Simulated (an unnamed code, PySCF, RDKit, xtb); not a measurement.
# CH2LiSb: a search for the lowest isomer, part 2 of 2

Given the formula CH2LiSb and nothing else, which arrangement of the atoms is the most stable in the gas at 400 K, and what are its properties?

xtb, the unnamed code and PySCF; isolated molecules. Earlier steps stand in the parts before.

### 13 Frequencies after a tight-binding relaxation (GFN2-xTB)

start.xyz reads:

```xyz
5
c779a
C      0.216739     0.403595     0.801561
Li    -1.071504     0.423010     2.454413
Sb    -1.139686     1.883327     0.438838
H      0.337104    -0.301936     1.661640
H      1.018109     0.171600     0.090055
```

On the command line:

```
xtb start.xyz --gfn 2 --ohess tight
```

Log, shortened:

```text
* xtb version 6.7.1
[...]
          :  # basis functions                  20          :
[...]
          :  # electrons                        12          :
[...]
          :  Hamiltonian                  GFN2-xTB          :
[...]
          :  net charge                          0          :
          :  unpaired electrons                  0          :
[...]
   *** convergence criteria satisfied after 20 iterations ***
[...]
   *** GEOMETRY OPTIMIZATION CONVERGED AFTER 9 ITERATIONS ***
[...]
   *** convergence criteria satisfied after 3 iterations ***
[...]
         ::                     SUMMARY                     ::
         :::::::::::::::::::::::::::::::::::::::::::::::::::::
         :: total energy              -5.561476486077 Eh    ::
         :: gradient norm              0.000085300029 Eh/a0 ::
         :: HOMO-LUMO gap              1.390507103113 eV    ::
         ::.................................................::
         :: SCC energy                -5.620253524394 Eh    ::
         :: -> isotropic ES            0.020734268869 Eh    ::
         :: -> anisotropic ES         -0.000256877543 Eh    ::
         :: -> anisotropic XC         -0.001702694091 Eh    ::
         :: -> dispersion             -0.002388961967 Eh    ::
         :: repulsion energy           0.058777038317 Eh    ::
         :: add. restraining           0.000000000000 Eh    ::
         :: total charge               0.000000000000 e     ::
         :::::::::::::::::::::::::::::::::::::::::::::::::::::
[...]
         6        2.0000           -0.2814707              -7.6592 (HOMO)
         7                         -0.2303704              -6.2687 (LUMO)
[...]
     #   Z          covCN         q      C6AA      α(0)
     1   6 C        3.193    -0.203    32.775     9.336
     2   3 Li       1.482     0.346    37.521    18.527
     3  51 Sb       1.728    -0.080   427.477    40.505
     4   1 H        1.151    -0.043     3.910     3.087
     5   1 H        0.927    -0.020     3.422     2.893
[...]
          | TOTAL ENERGY               -5.561476486060 Eh   |
          | TOTAL ENTHALPY             -5.532554855110 Eh   |
          | TOTAL FREE ENERGY          -5.566059928192 Eh   |
          | GRADIENT NORM               0.000085428849 Eh/α |
[...]
```

### 14 Electronic excitations (TD-CAM-B3LYP/def2-SVPD)

An in-house driver calls PySCF's response routines at TD-CAM-B3LYP/def2-SVPD; it has no typed input.

Log:

```text
coarse grid: 23240 points
cycle   1  E = -285.0682931498  dE = -2.368e+01  |g| = 2.625e+00  |ddm| = 1.129e+01
cycle   2  E = -281.4721400843  dE =  3.596e+00  |g| = 3.528e+00  |ddm| = 1.548e+01
cycle   3  E = -286.5443881856  dE = -5.072e+00  |g| = 9.067e-01  |ddm| = 1.333e+01
cycle   4  E = -286.7392698370  dE = -1.949e-01  |g| = 8.447e-01  |ddm| = 1.932e+00
cycle   5  E = -286.9414150000  dE = -2.021e-01  |g| = 1.571e-01  |ddm| = 7.771e-01
cycle   6  E = -286.9517919959  dE = -1.038e-02  |g| = 5.041e-02  |ddm| = 3.510e-01
cycle   7  E = -286.9526800068  dE = -8.880e-04  |g| = 7.650e-03  |ddm| = 7.548e-02
cycle   8  E = -286.9527094108  dE = -2.940e-05  |g| = 2.986e-03  |ddm| = 1.747e-02
cycle   9  E = -286.9527150290  dE = -5.618e-06  |g| = 1.102e-03  |ddm| = 8.122e-03
final grid: 46848 points
cycle  10  E = -286.9526816389  dE =  1.451e-07  |g| = 1.505e-03  |ddm| = 3.981e-03
cycle  11  E = -286.9526802128  dE =  1.426e-06  |g| = 2.712e-03  |ddm| = 4.174e-03
cycle  12  E = -286.9526824604  dE = -2.248e-06  |g| = 1.281e-04  |ddm| = 2.564e-03
cycle  13  E = -286.9526824690  dE = -8.578e-09  |g| = 6.215e-05  |ddm| = 3.024e-04
cycle  14  E = -286.9526824728  dE = -3.790e-09  |g| = 5.196e-06  |ddm| = 2.654e-04
cycle  15  E = -286.9526824728  dE = -3.575e-11  |g| = 1.266e-06  |ddm| = 1.910e-05
converged SCF energy = -286.9526824728

Static polarisability (au): isotropic 81.439, principal 62.684 88.387 93.247

Singlet excitations
state   eV       nm        f      main configurations
  1   1.4547    852.3   0.00001   H->L+1 0.99
  2   2.6444    468.9   0.04666   H->L 0.97
  3   4.0058    309.5   0.00291   H-1->L 0.71, H->L+3 0.22
  4   4.0672    304.8   0.07668   H->L+3 0.71, H-1->L 0.24
  5   4.1730    297.1   0.10787   H->L+2 0.71, H-1->L+1 0.15
  6   4.3025    288.2   0.10384   H-1->L+1 0.75, H->L+2 0.09
  7   4.5626    271.7   0.03961   H->L+4 0.94
  8   4.8473    255.8   0.02031   H-2->L+1 0.95

Triplet excitations (Tamm-Dancoff, eV): 0.9588 1.9441 2.4198
```

The roots found:

```csv
excited state,energy (eV),strength
1,1.455,0.0000
2,2.644,0.0467
3,4.006,0.0029
4,4.067,0.0767
5,4.173,0.1079
6,4.303,0.1038
7,4.563,0.0396
8,4.847,0.0203
```

### 15 The cation at the same geometry (PBE0/def2-TZVPD)

input.yaml reads:

```yaml
crystal:
  periodic: [false, false, false]
  atoms:
    - {symbol: C, position_ang: [0.216739, 0.403595, 0.801561]}
    - {symbol: Li, position_ang: [-1.071504, 0.423010, 2.454413]}
    - {symbol: Sb, position_ang: [-1.139686, 1.883327, 0.438838]}
    - {symbol: H, position_ang: [0.337104, -0.301936, 1.661640]}
    - {symbol: H, position_ang: [1.018109, 0.171600, 0.090055]}
basis:
  gaussian: {orbitals: def2-TZVPD}
magnetization: {spin_polarized: true, initial_magnetization: 1}
hamiltonian: {xc: {name: PBE0}}
total_charge: 1
```

On the command line:

```
dft run input.yaml --threads 1 --pin off --max-ram 2610MiB --events-out events.jsonl --progress --plain --runs-dir runs
```

Log:

```text
Warning: RAYON_NUM_THREADS=1 ignored (pool sized by the plan → 1); use --threads N
[... 2 set-up lines as earlier in the session ...]
  parameter a = 0.25
  parameter kappa = 0.804
  parameter beta = 0.06672455060314922
  exchange = (1 - a)*pbe_x(kappa = kappa, mu = beta*pi^2/3) + a*exact_x
  correlation = pbe_c(beta = beta)
924 factors; their error is unknown
mean field evaluation 1: about -7778.5753 eV, gradient 6.8e1 eV
mean field evaluation 2: about -7703.1418 eV, gradient 1.1e2 eV
mean field evaluation 4: about -7802.4770 eV, gradient 7.1e0 eV
mean field evaluation 8: about -7802.7064 eV, gradient 2.6e-1 eV
mean field evaluation 16: about -7802.8898 eV, gradient 1.4e-2 eV
mean field -7802.88976445 eV, -286.7509098548 hartree, gradient 2.9e-5 eV, S^2 0.867248; 2 other end points of the search recorded, 0 dependent functions left out
reference -7802.88979716 eV, -286.7509110570 hartree; 17, 16 occupied and 111, 112 virtual orbitals, 924 factors
Total energy: -7802.88979716 eV, -286.7509110570 hartree
```

Wall time 17 s (1 thread of AMD EPYC (Zen 3), shared host).

Difference from the parent: 6.67 eV.

### 16 The anion at the same geometry (PBE0/def2-TZVPD)

Edit input.yaml of step 15 so:

```diff
@@ -9,5 +9,11 @@
 basis:
-  gaussian: {orbitals: def2-TZVPD}
-magnetization: {spin_polarized: true, initial_magnetization: 1}
-hamiltonian: {xc: {name: PBE0}}
-total_charge: 1
+  gaussian:
+    orbitals: def2-TZVPD
+magnetization:
+  spin_polarized: true
+  initial_magnetization: 1
+scf:
+  lower_state_search: off
+total_charge: -1
+hamiltonian:
+  xc: {name: PBE0}
```

On the command line:

```
dft run input.yaml --threads 1 --pin off --max-ram 2610MiB --events-out events.jsonl --progress --plain --runs-dir runs
```

Log, shortened:

```text
Warning: RAYON_NUM_THREADS=1 ignored (pool sized by the plan → 1); use --threads N
[... 2 set-up lines as earlier in the session ...]
[...]
924 factors; their error is unknown
[...]
mean field -7809.98301393 eV, -287.0115819653 hartree, gradient 2.2e-6 eV, S^2 0.762592; 0 other end points of the search recorded, 0 dependent functions left out
reference -7809.98305911 eV, -287.0115836257 hartree; 18, 17 occupied and 110, 111 virtual orbitals, 924 factors
Total energy: -7809.98305911 eV, -287.0115836257 hartree
Checks for a lower state left out: stability, starts, cluster_reference, orbital_swaps, neighbouring_geometries, increment
```

Run time: 19 s. Hardware: 1 thread of AMD EPYC (Zen 3), shared host.

Parent less the species with the added electron: 0.43 eV.

### 17 The triplet at the same geometry (PBE0/def2-TZVPD)

Edit input.yaml of step 16 so:

```diff
@@ -11,9 +11,6 @@
     orbitals: def2-TZVPD
+hamiltonian:
+  xc: {name: PBE0}
 magnetization:
   spin_polarized: true
-  initial_magnetization: 1
-scf:
-  lower_state_search: off
-total_charge: -1
-hamiltonian:
-  xc: {name: PBE0}
+  initial_magnetization: 2
```

On the command line:

```
dft run input.yaml --threads 1 --pin off --max-ram 2610MiB --events-out events.jsonl --progress --plain --runs-dir runs
```

Log, shortened:

```text
Warning: RAYON_NUM_THREADS=1 ignored (pool sized by the plan → 1); use --threads N
[... 7 set-up lines as earlier in the session ...]
924 factors; their error is unknown
mean field evaluation 1: about -7797.3126 eV, gradient 4.7e1 eV
mean field evaluation 2: about -7751.5823 eV, gradient 8.4e1 eV
mean field evaluation 4: about -7808.1804 eV, gradient 5.8e0 eV
mean field evaluation 8: about -7808.3468 eV, gradient 1.5e-1 eV
mean field evaluation 16: about -7808.5191 eV, gradient 2.1e-3 eV
mean field evaluation 32: about -7807.5838 eV, gradient 5.7e0 eV
mean field -7808.51911777 eV, -286.9577847738 hartree, gradient 3.6e-5 eV, S^2 2.012171; 4 other end points of the search recorded, 0 dependent functions left out
reference -7808.51915774 eV, -286.9577862425 hartree; 18, 16 occupied and 110, 112 virtual orbitals, 924 factors
Total energy: -7808.51915774 eV, -286.9577862425 hartree
```

Wall time 20 s (1 thread of AMD EPYC (Zen 3), shared host).

It lies 1.04 eV above the singlet.

### 18 Stability of the closed-shell solution (PBE0/def2-SVP)

job.py reads:

```python
from pyscf import gto, dft

mol = gto.M(
    atom=[
    ('C', (0.216739, 0.403595, 0.801561)),
    ('Li', (-1.071504, 0.423010, 2.454413)),
    ('Sb', (-1.139686, 1.883327, 0.438838)),
    ('H', (0.337104, -0.301936, 1.661640)),
    ('H', (1.018109, 0.171600, 0.090055)),
],
    ecp={'Sb': 'def2-svp'},
    max_memory=1860,
    basis='def2-svp',
    verbose=3,
    charge=0,
)

calc0 = dft.RKS(mol)
calc0.xc = 'pbe0'
calc0 = calc0.density_fit(auxbasis='def2-universal-jkfit')
calc0.grids.level = 3
calc0.max_cycle = 100
calc0.kernel()
if not calc0.converged:
    calc0 = calc0.newton().run(calc0.mo_coeff, calc0.mo_occ)

etot = calc0.e_tot
print(f'total energy: {etot:.8f} hartree')
mo_i, mo_e, stable_i, stable_e = calc0.stability(internal=True, external=True, return_status=True)
print('stable: internal', stable_i, 'external', stable_e)
```

On the command line:

```
OMP_NUM_THREADS=1 python job.py
```

Log:

```text
converged SCF energy = -286.937470535995
total energy: -286.93747054 hartree
<class 'pyscf.df.df_jk.DFRKS'> wavefunction is stable in the internal stability analysis
<class 'pyscf.df.df_jk.DFRKS'> wavefunction is stable in the real -> complex stability analysis
<class 'pyscf.df.df_jk.DFRKS'> wavefunction is stable in the RHF/RKS -> UHF/UKS stability analysis
stable: internal True external True
```

### 19 What came out

This closing draws on all 2 parts.

| quantity | value |
| --- | --- |
| lowest structure found | [H]1[Li]2[Sb][CH]12 ‡, singlet, Cs |
| next finalist | [Li]1[CH2][Sb]1 ‡, triplet, 6.1 kcal/mol higher in G |
| share at equilibrium, among the finalists | 100.0 % |
| funnel | 12 starts, 6 minima at GFN2-xTB, 7 screening runs, 3 relaxed, 2 ranked |
| harmonic wavenumbers, lowest and highest (B3LYP-D3(BJ)/def2-SVP) | 285 and 3159 cm⁻¹ |
| rotational constants, same geometry | 0.7493, 0.2273, 0.1744 cm⁻¹ |
| dipole moment (PBE0/def2-TZVPD) | 4.93 D |
| HOMO energy (PBE0/def2-TZVPD) | -4.76 eV |
| LUMO energy (PBE0/def2-TZVPD) | -1.82 eV |
| HOMO–LUMO gap (PBE0/def2-TZVPD) | 2.94 eV |
| lowest excitation (TD-CAM-B3LYP/def2-SVPD) | 1.45 eV (f = 0.000) |
| strongest of the states computed, same level | 4.17 eV (f = 0.108) |
| lowest triplet excitation, same level, Tamm-Dancoff | 0.96 eV |
| vertical ionisation energy | 6.67 eV |
| vertical electron affinity | 0.43 eV |
| vertical triplet less singlet | +1.04 eV |

What this shows: `[H]1[Li]2[Sb][CH]12` ‡ comes out lowest. The margin of 6.1 kcal/mol over the next finalist is beyond the usual error of the last level; it says nothing of structures that weren't ranked. B3LYP-D3(BJ)/def2-SVP and MP2/def2-TZVPP already put its bonding pattern lowest among the structures in one piece; HF/def2-TZVPP favours the triplet [Li]1[CH2][Sb]1 ‡. Spin-orbit coupling, which matters for elements this heavy, is left out. The search is not exhaustive (a finite list of starts, one conformer a finalist), so a lower isomer can't be ruled out. Bonds to the alkali or alkaline-earth atom are largely ionic, and its place along soft bends is ill-defined. The lowest isomer need not be the one that is made and kept in a bottle, which depends on barriers.

‡ marks the bonded skeleton alone, with all bonds drawn single: no Lewis structure was assigned that passes a check against the bond lengths.
